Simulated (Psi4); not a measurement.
# r2SCAN/6-31G(d) (spherical functions) run of C2H7AlO (SMILES C[CH2][AlH][OH]), part 2 of 2

Psi4 1.11.

### 3 The doublet cation, same level

job.inp reads:

```
memory 2200 mb

molecule {
  1 2
  C     -1.111600     0.829400     0.106400
  C      0.175900     0.388000     0.802000
  Al     1.254500    -0.947900    -0.137800
  O      0.762600    -1.576800    -1.639300
  H     -1.791000    -0.011900    -0.058700
  H     -1.662600     1.575000     0.687600
  H     -0.910600     1.273300    -0.872900
  H     -0.049300    -0.010000     1.800700
  H      0.818800     1.256800     0.997900
  H      2.622300    -1.522700     0.412400
  H     -0.043800    -1.310100    -2.077800
  symmetry c1
}

set {
  basis 6-31G*
  reference uks
  puream true
  e_convergence 1e-09
  d_convergence 1e-08
  scf_type pk
  dft_radial_points 99
  dft_spherical_points 590
  maxiter 100
}

e_tot, wfn = gradient('r2scan', return_wfn=True)
oeprop(wfn, 'MAYER_INDICES', 'WIBERG_LOWDIN_INDICES', 'LOWDIN_CHARGES')
```

The run is started by

```
$ psi4 -i job.inp -o job.out -n 1
```

job.out:

```text
Psi4 1.11 release

gradient() will perform analytic gradient computation.

   => Loading Basis Set <=

    Name: 6-31G*
    Role: ORBITAL
    Keyword: BASIS

         ---------------------------------------------------------
                                   SCF
                              UKS Reference
                        1 Threads,   2098 MiB Core
         ---------------------------------------------------------

  ==> Geometry <==

    Molecular point group: c1
    Full point group: C1

    Geometry (in Angstrom), charge = 1, multiplicity = 2:

       Center              X                  Y                   Z               Mass
    ------------   -----------------  -----------------  -----------------  -----------------
         C           -1.568076421082     1.301195458363     0.351452823313    12.000000000000
         C           -0.280576421082     0.859795458363     1.047052823313    12.000000000000
         AL           0.798023578918    -0.476104541637     0.107252823313    26.981538530000
[... 7 lines of this table left out ...]
         H           -0.500276421082    -0.838304541637    -1.832747176687     1.007825032230

  Running in c1 symmetry.

  Rotational constants: A =      0.33994  B =      0.11722  C =      0.09002 [cm^-1]
  Rotational constants: A =  10191.22948  B =   3514.05934  C =   2698.73690 [MHz]
  Nuclear repulsion =  154.697806134129877

  Charge       = 1
  Multiplicity = 2
  Electrons    = 39
  Nalpha       = 20
  Nbeta        = 19

  ==> Algorithm <==

  SCF Algorithm Type is PK.
  DIIS enabled.
  MOM disabled.
  Fractional occupation disabled.
  Guess Type is SAD.
  Energy threshold   = 1.00e-09
  Density threshold  = 1.00e-08
  Integral threshold = 1.00e-12

  ==> Primary Basis <==

  Basis Set: 6-31G*
    Blend: 6-31G*
    Number of shells: 40
    Number of basis functions: 74
    Number of Cartesian functions: 78
    Spherical Harmonics?: true
    Max angular momentum: 2

  ==> DFT Potential <==

   => LibXC <=

    Version 7.1.2

   => Composite Functional: R2SCAN <=

    r2SCAN Meta-GGA XC Functional  (0.1021/acs.jpclett.0c02405)

    Deriv               =              1
    GGA                 =           TRUE
    Meta                =           TRUE

    Exchange Hybrid     =          FALSE
    MP2 Hybrid          =          FALSE

   => Exchange Functionals <=

    1.0000   XC_MGGA_X_R2SCAN

   => Correlation Functionals <=

    1.0000   XC_MGGA_C_R2SCAN

   => LibXC Density Thresholds  <==

    XC_MGGA_C_R2SCAN:  1.00E-15
    XC_MGGA_X_R2SCAN:  1.00E-11

   => Molecular Quadrature <=

    Radial Scheme          =       TREUTLER
    Pruning Scheme         =           NONE
    Nuclear Scheme         =       TREUTLER

    Blocking Scheme        =         OCTREE
    BS radius alpha        =              1
    Pruning alpha          =              1
    Radial Points          =             99
    Spherical Points       =            590
    Total Points           =         607089
    Total Blocks           =           4272
    Max Points             =            256
    Max Functions          =             72
    Weights Tolerance      =       1.00E-15

  ==> Integral Setup <==

  Using in-core PK algorithm.
   Calculation information:
      Number of atoms:                  11
      Number of AO shells:              40
      Number of primitives:            100
      Number of atomic orbitals:        78
      Number of basis functions:        74

      Integral cutoff                 1.00e-12
      Number of threads:                 1

  Performing in-core PK
  Using 7703400 doubles for integral storage.
  We computed 309567 shell quartets total.
  Whereas there are 336610 unique shell quartets.

  ==> DiskJK: Disk-Based J/K Matrices <==

    J tasked:                  Yes
    K tasked:                   No
    wK tasked:                  No
    Memory [MiB]:              228
    Schwarz Cutoff:          1E-12

  Cached 50.0% of DFT collocation blocks in 1.310 [GiB].

  Minimum eigenvalue in the overlap matrix is 8.1734657407E-03.
  Reciprocal condition number of the overlap matrix is 1.5382801094E-03.
    Using symmetric orthogonalization.

  ==> Pre-Iterations <==

  SCF Guess: Superposition of Atomic Densities via on-the-fly atomic UHF (no occupation information).

   -------------------------
    Irrep   Nso     Nmo
   -------------------------
     A         74      74
   -------------------------
    Total      74      74
   -------------------------

  ==> Iterations <==

                        Total Energy        Delta E     RMS |[F,P]|

   @UKS iter SAD:  -397.16879247966165   -3.97169e+02   0.00000e+00
   @UKS iter   1:  -397.12470993359864    4.40825e-02   1.35276e-02 ADIIS/DIIS
   @UKS iter   2:  -394.56912131462451    2.55559e+00   2.99544e-02 ADIIS/DIIS
   @UKS iter   3:  -397.42907479475286   -2.85995e+00   7.48301e-03 ADIIS/DIIS
   @UKS iter   4:  -397.56696497003219   -1.37890e-01   4.49007e-03 ADIIS/DIIS
   @UKS iter   5:  -397.62838641992431   -6.14214e-02   8.05433e-04 ADIIS/DIIS
   @UKS iter   6:  -397.63104958308838   -2.66316e-03   3.57204e-04 ADIIS/DIIS
   @UKS iter   7:  -397.63190479398008   -8.55211e-04   1.82960e-04 ADIIS/DIIS
   @UKS iter   8:  -397.63207033484707   -1.65541e-04   5.84888e-05 DIIS
   @UKS iter   9:  -397.63208429109977   -1.39563e-05   3.19674e-05 DIIS
   @UKS iter  10:  -397.63208821161538   -3.92052e-06   8.48767e-06 DIIS
   @UKS iter  11:  -397.63208851989020   -3.08275e-07   2.15819e-06 DIIS
   @UKS iter  12:  -397.63208854001755   -2.01273e-08   1.35886e-06 DIIS
   @UKS iter  13:  -397.63208854785358   -7.83604e-09   2.84448e-07 DIIS
   @UKS iter  14:  -397.63208854816571   -3.12127e-10   1.37205e-07 DIIS
   @UKS iter  15:  -397.63208854824211   -7.63976e-11   4.58098e-08 DIIS
   @UKS iter  16:  -397.63208854825149   -9.37916e-12   1.80423e-08 DIIS
   @UKS iter  17:  -397.63208854825257   -1.08002e-12   5.00682e-09 DIIS
  Energy and wave function converged.
[... 8 lines left out ...]
   @Spin Contamination Metric:   7.829372940E-03
   @S^2 Expected:                7.500000000E-01
   @S^2 Observed:                7.578293729E-01
   @S   Expected:                5.000000000E-01
   @S   Observed:                5.000000000E-01
[... 41 lines left out ...]
    Final Occupation by Irrep:
[... 6 lines left out ...]
  @UKS Final Energy:  -397.63208854825257
[... 3 lines left out ...]
    Nuclear Repulsion Energy =            154.6978061341298769
    One-Electron Energy =                -845.9924783074106927
    Two-Electron Energy =                 333.9996208157585897
    DFT Exchange-Correlation Energy =     -40.3370371907303706
    Empirical Dispersion Energy =           0.0000000000000000
    VV10 Nonlocal Energy =                  0.0000000000000000
    Total Energy =                       -397.6320885482525682
[... 23 lines left out ...]
 Dipole X            :          4.1987116           -4.6868172           -0.4881056
 Dipole Y            :         -3.8284110            4.7045078            0.8760968
 Dipole Z            :         -1.4840572            2.3355370            0.8514798
[... 91 lines left out ...]
    Weights Tolerance      =       1.00E-15
[... 78 lines left out ...]
                11

    1     0.00067284389995
    2    -0.00016905962900
    3     0.01036975666454
    4     0.35773968877473
    5     0.00008192617581
    6     0.00006063742692
    7     0.00007207082637
    8    -0.00001545400758
    9    -0.00001585498526
   10     0.00197558447571
   11     0.00000000000000

  Beta Contribution:
  Irrep: 1 Size: 11 x 11

                 1                   2                   3                   4                   5

    1     0.00000000000000     0.55970875372643     0.03123593486519     0.01732915489041     0.44791691691295
    2     0.55970875372643     0.00000000000000     0.22452767029827     0.04343651471665     0.00030738555542
    3     0.03123593486519     0.22452767029827     0.00000000000000     0.63635519164899     0.00209574166544
[... 7 lines of this table left out ...]
   11     0.00037947781305     0.00173640466211     0.01261660753195     0.35734135187969     0.00003223322139

                 6                   7                   8                   9                  10

    1     0.36411677942486     0.44778976622594    -0.00324177952139    -0.00325140423177     0.01060939530783
    2     0.02581525208081     0.00032758047319     0.42369644742605     0.42384123163642     0.04177092134332
    3     0.00984042988965     0.00209804744135     0.00905746903858     0.00900110851273     0.36938992196118
[... 7 lines of this table left out ...]
   11     0.00030573007191     0.00002643789249     0.00011735077383     0.00011521016856     0.00045064544619

                11

    1     0.00037947781305
    2     0.00173640466211
    3     0.01261660753195
    4     0.35734135187969
    5     0.00003223322139
    6     0.00030573007191
    7     0.00002643789249
    8     0.00011735077383
    9     0.00011521016856
   10     0.00045064544619
   11     0.00000000000000

  Atomic Valences:

 #  #
 Irrep: 1
      1:    3.732808829993052
      2:    3.539978804761089
      3:    2.806550939117328
      4:    2.022604580581048
      5:    0.899373128624861
      6:    0.874064064918490
      7:    0.899206152685560
      8:    0.871789934695872
      9:    0.871783434115801
     10:    0.955861425993026
     11:    0.743893589083344

  Wiberg Bond Indices using Orthogonal Lowdin Orbitals:

  Total Bond Index:
  Irrep: 1 Size: 11 x 11

                 1                   2                   3                   4                   5

    1     0.00000000000000     1.18646128618355     0.08905973787509     0.02442540210128     0.91995828958289
    2     1.18646128618355     0.00000000000000     0.78134472362980     0.07846470115899     0.02363912333466
    3     0.08905973787509     0.78134472362980     0.00000000000000     1.44982532176118     0.01128709287130
[... 7 lines of this table left out ...]
   11     0.00077425862889     0.00195089524434     0.03031007972929     0.84660260936833     0.00011941948591

                 6                   7                   8                   9                  10

    1     0.84654208353895     0.91987873412011     0.02030872142206     0.02030990021691     0.01219898123974
    2     0.05077592731907     0.02365516831169     0.86441823935888     0.86461118181564     0.06155045091253
    3     0.01891518238255     0.01127770314064     0.05336239796631     0.05325072808443     0.84613479322847
[... 7 lines of this table left out ...]
   11     0.00032958765893     0.00011285443481     0.00007243118718     0.00007060777018     0.00355056306766

                11

    1     0.00077425862889
    2     0.00195089524434
    3     0.03031007972929
    4     0.84660260936833
    5     0.00011941948591
    6     0.00032958765893
    7     0.00011285443481
    8     0.00007243118718
    9     0.00007060777018
   10     0.00355056306766
   11     0.00000000000000

  Alpha Contribution:
  Irrep: 1 Size: 11 x 11

                 1                   2                   3                   4                   5

    1     0.00000000000000     0.56434788924877     0.03243979118099     0.00239322714718     0.46510610142624
    2     0.56434788924877     0.00000000000000     0.49102305497477     0.01249817069721     0.01082186030642
    3     0.03243979118099     0.49102305497477     0.00000000000000     0.68722509405422     0.00485675193831
[... 7 lines of this table left out ...]
   11     0.00027625031627     0.00020990702139     0.01454355250792     0.42383419457743     0.00005294800342

                 6                   7                   8                   9                  10

    1     0.46970032409085     0.46510566403221     0.00965433962991     0.00965438121053     0.00205583214300
    2     0.01133591513606     0.01082109225764     0.44203311921445     0.44205387828329     0.00877600501941
    3     0.00657960521455     0.00484793422123     0.02220852439830     0.02217501352302     0.48043126573513
[... 7 lines of this table left out ...]
   11     0.00004647106912     0.00004847641337     0.00000186091390     0.00000191671761     0.00260492725727

                11

    1     0.00027625031627
    2     0.00020990702139
    3     0.01454355250792
    4     0.42383419457743
    5     0.00005294800342
    6     0.00004647106912
    7     0.00004847641337
    8     0.00000186091390
    9     0.00000191671761
   10     0.00260492725727
   11     0.00000000000000

  Beta Contribution:
  Irrep: 1 Size: 11 x 11

                 1                   2                   3                   4                   5

    1     0.00000000000000     0.62211339693478     0.05661994669410     0.02203217495410     0.45485218815666
    2     0.62211339693478     0.00000000000000     0.29032166865502     0.06596653046178     0.01281726302824
    3     0.05661994669410     0.29032166865502     0.00000000000000     0.76260022770696     0.00643034093298
[... 7 lines of this table left out ...]
   11     0.00049800831262     0.00174098822295     0.01576652722137     0.42276841479091     0.00006647148248

                 6                   7                   8                   9                  10

    1     0.37684175944810     0.45477307008790     0.01065438179214     0.01065551900638     0.01014314909674
    2     0.03944001218301     0.01283407605406     0.42238512014443     0.42255730353234     0.05277444589312
    3     0.01233557716800     0.00642976891940     0.03115387356801     0.03107571456141     0.36570352749334
[... 7 lines of this table left out ...]
   11     0.00028311658981     0.00006437802144     0.00007057027328     0.00006869105257     0.00094563581038

                11

    1     0.00049800831262
    2     0.00174098822295
    3     0.01576652722137
    4     0.42276841479091
    5     0.00006647148248
    6     0.00028311658981
    7     0.00006437802144
    8     0.00007057027328
    9     0.00006869105257
   10     0.00094563581038
   11     0.00000000000000

  Atomic Valences:

 #  #
 Irrep: 1
      1:    4.039917394909486
      2:    3.936871697269152
      3:    3.344767760669053
      4:    2.471430715680185
      5:    0.986456509264966
      6:    0.962948889281993
      7:    0.986381656342105
      8:    0.968233945756932
      9:    0.968263319339790
     10:    0.979842649309748
     11:    0.883893306575523

    Psi4 run time: 0:01:11.06
```

Wall time 72 s (1 thread of AMD EPYC 9R45 (Zen 5), shared host); peak memory 1.7 GiB.

### 4 Outcome

The summary covers parts 1 to 2.

Level: r2SCAN/6-31G* (spherical functions).

```
                                          quantity          value
                     singlet C2H7AlO: total energy  -397.97474 Eh
                    singlet C2H7AlO: dipole moment         2.00 D
                      singlet C2H7AlO: HOMO energy       -6.31 eV
                      singlet C2H7AlO: LUMO energy       -0.65 eV
                    singlet C2H7AlO: HOMO–LUMO gap        5.67 eV
         singlet C2H7AlO: largest force on an atom     0.474 eV/Å
                      doublet cation: total energy  -397.63209 Eh
doublet cation: HOMO energy (highest over α and β)      -13.24 eV
 doublet cation: LUMO energy (lowest over α and β)      -12.23 eV
                              doublet cation: ⟨S²⟩          0.758
          doublet cation: largest force on an atom     4.055 eV/Å
vertical ionisation energy (to the doublet cation)       9.324 eV
```

In words: Removing an electron at fixed nuclei costs 9.32 eV (215 kcal/mol). The largest force (singlet C2H7AlO) is 0.47 eV/Å: the shape isn't a stationary point for this species at this level. −ε(HOMO) before ionisation, 6.31 eV, is 3.01 eV below this ionisation energy.
